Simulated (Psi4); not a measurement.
# C3H4AlF (SMILES C#[C][Al]([CH3])[F]) at M06-2X/cc-pCVTZ (density fitting, sweep point 4)

What is the energy change on altering one bond length of C3H4AlF at M06-2X/cc-pCVTZ (density fitting, sweep point 4)? 

Program for the calculation: Psi4 1.11.

## Step 1: The molecule

C3H4AlF: 9 atoms, total charge 0, spin state singlet. As SMILES, `C#[C][Al]([CH3])[F]`. Geometry: relaxed at PBE0-D4/def2-TZVP.

Bond lengths: C1–C2 1.210 Å, C2–Al3 1.900 Å, Al3–C4 1.931 Å, Al3–F5 1.650 Å, C1–H6 1.067 Å, C4–H7 1.094 Å, C4–H8 1.094 Å, C4–H9 1.092 Å. Some angles: C1–C2–Al3 177.8°, C2–Al3–C4 124.6°, C2–Al3–F5 116.1°, C4–Al3–F5 119.2°, C2–C1–H6 179.6°, Al3–C4–H7 110.8°, Al3–C4–H8 110.9°, Al3–C4–H9 112.0°, H7–C4–H8 106.6°, H7–C4–H9 108.1°.

## Step 2: A single-point energy at M06-2X/cc-pCVTZ (density fitting, sweep point 4)

The input, input.inp:

```
memory 1600 mb

molecule geom {
  0 1
  C      0.214800     2.769900     0.344200
  C      0.305500     1.631300    -0.055000
  Al     0.406600    -0.178300    -0.626600
  C     -0.438400    -1.662200     0.274100
  F      1.286200    -0.460300    -1.993400
  H      0.139200     3.776200     0.690400
  H     -1.159600    -2.156900    -0.383600
  H      0.298900    -2.419800     0.555700
  H     -0.964600    -1.346100     1.177300
  symmetry c1
}

set globals {
  puream               true
  scf_type             df
  dft_radial_points    99
  dft_spherical_points 590
}

result, w = energy('m06-2x/cc-pCVTZ', return_wfn=True)
print_variables()
```

On the command line:

```sh
$ psi4 -n 1 input.inp input.out
```

input.out:

```text
[...]
  Running in c1 symmetry.
[...]
  Nuclear repulsion =  179.125009427369434
[...]
  Multiplicity = 1
[...]
  Nalpha       = 22
  Nbeta        = 22
[...]
    Number of basis functions: 287
[...]
   @DF-RKS iter   1:  -458.65402037863703   -9.42014e-01   3.27334e-03 ADIIS/DIIS
[...]
   @DF-RKS iter   9:  -459.03374051805594   -5.43873e-08   2.64587e-07 DIIS
[...]
    Orbital Energies [Eh]
    ---------------------
    Doubly Occupied:
       1A    -56.860891     2A    -25.195524     3A    -10.552168
       4A    -10.525589     5A    -10.520992     6A     -4.392294
       7A     -2.898828     8A     -2.895271     9A     -2.893487
      10A     -1.281342    11A     -0.842971    12A     -0.781407
      13A     -0.622826    14A     -0.553517    15A     -0.503776
      16A     -0.497523    17A     -0.478223    18A     -0.468225
      19A     -0.464887    20A     -0.374154    21A     -0.357510
      22A     -0.352238
[...]
  @DF-RKS Final Energy:  -459.03374051805594
   => Energetics <=
    Nuclear Repulsion Energy =            179.1250094273694344
    One-Electron Energy =                -989.2883845910698710
    Two-Electron Energy =                 373.5545864070870721
    DFT Exchange-Correlation Energy =     -22.4249517614425287
    Empirical Dispersion Energy =           0.0000000000000000
    VV10 Nonlocal Energy =                  0.0000000000000000
    Total Energy =                       -459.0337405180559358
[...]
 Multipole Moments:
 ------------------------------------------------------------------------------------
     Multipole            Electronic (a.u.)      Nuclear  (a.u.)        Total (a.u.)
 ------------------------------------------------------------------------------------
 L = 1.  Multiply by 2.5417464519 to convert [e a0] to [Debye]
 Dipole X            :          3.4932867           -3.9289762           -0.4356896
 Dipole Y            :          1.8563667           -1.7874409            0.0689258
 Dipole Z            :         -4.7179897            5.3780094            0.6600197
 Magnitude           :                                                    0.7938527
[...]
```

Wall time 2 min (1 thread of Intel Xeon at 2.60GHz (Ice Lake), shared host); peak memory 1.4 GiB.

## Step 3: The distorted shape

The input, calc.in:

```
memory 1600 MB

molecule molecule1 {
  0 1
  C     -0.225009     2.910903     1.027614
  C     -0.134309     1.772303     0.628414
  Al    -0.033209    -0.037297     0.056814
  C     -0.878209    -1.521197     0.957514
  F      1.286200    -0.460300    -1.993400
  H     -0.300609     3.917203     1.373814
  H     -1.599409    -2.015897     0.299814
  H     -0.140909    -2.278797     1.239114
  H     -1.404409    -1.205097     1.860714
  symmetry c1
}

set basis cc-pCVTZ
set puream true
set scf_type df
set dft_radial_points 99
set dft_spherical_points 590

energy('m06-2x')
```

On the command line:

```sh
$ psi4 -i calc.in -o calc.out -n 1
```

calc.out:

```text
[...]
  Running in c1 symmetry.
[...]
  Nuclear repulsion =  161.409170252169702
[...]
  Multiplicity = 1
[...]
  Nalpha       = 22
  Nbeta        = 22
[...]
    Number of basis functions: 287
[...]
   @DF-RKS iter   1:  -458.49373710506302   -1.04366e+00   3.41574e-03 DIIS/ADIIS
[...]
   @DF-RKS iter  10:  -458.91568527080324   -1.84025e-07   3.14881e-07 DIIS
[...]
    Orbital Energies [Eh]
    ---------------------
    Doubly Occupied:
       1A    -56.936029     2A    -25.097230     3A    -10.579420
       4A    -10.554932     5A    -10.553070     6A     -4.459775
       7A     -2.965882     8A     -2.961936     9A     -2.960367
      10A     -1.136785    11A     -0.867571    12A     -0.810935
      13A     -0.645233    14A     -0.531780    15A     -0.499024
      16A     -0.496805    17A     -0.416303    18A     -0.385244
      19A     -0.381979    20A     -0.368140    21A     -0.367452
      22A     -0.367138
[...]
  @DF-RKS Final Energy:  -458.91568527080324
   => Energetics <=
    Nuclear Repulsion Energy =            161.4091702521697016
    One-Electron Energy =                -953.6229282158133174
    Two-Electron Energy =                 355.6579792092325079
    DFT Exchange-Correlation Energy =     -22.3599065163921367
    Empirical Dispersion Energy =           0.0000000000000000
    VV10 Nonlocal Energy =                  0.0000000000000000
    Total Energy =                       -458.9156852708032375
[...]
 Multipole Moments:
 ------------------------------------------------------------------------------------
     Multipole            Electronic (a.u.)      Nuclear  (a.u.)        Total (a.u.)
 ------------------------------------------------------------------------------------
 L = 1.  Multiply by 2.5417464519 to convert [e a0] to [Debye]
 Dipole X            :          3.2250213           -4.5264198           -1.3013986
 Dipole Y            :          1.9789001           -1.5959002            0.3829999
 Dipole Z            :         -4.2931091            6.3063699            2.0132609
 Magnitude           :                                                    2.4276628
[...]
```

It took 1.9 min on 1 thread of Intel Xeon at 2.60GHz (Ice Lake), shared host; peak memory 1.5 GiB.

## Step 4: Results

Level: M06-2X/cc-pCVTZ (density fitting, sweep point 4).

```
                                                          quantity          value
                                         first shape: total energy  -459.03374 Eh
                                        first shape: dipole moment         2.02 D
                                          first shape: HOMO energy       -9.58 eV
                                          first shape: LUMO energy       -0.62 eV
                                        first shape: HOMO–LUMO gap        8.97 eV
                                     distorted shape: total energy  -458.91569 Eh
                                    distorted shape: dipole moment         6.17 D
                                      distorted shape: HOMO energy       -9.99 eV
                                      distorted shape: LUMO energy       -1.62 eV
                                    distorted shape: HOMO–LUMO gap        8.37 eV
energy change with the Al3–F5 bond stretched from 1.650 to 2.474 Å       3.212 eV
```

**Reading.** With the Al3–F5 bond stretched from 1.650 to 2.474 Å the energy rises by 3.21 eV (310 kJ/mol). The first shape isn't relaxed at this level, so the change isn't measured from a minimum.
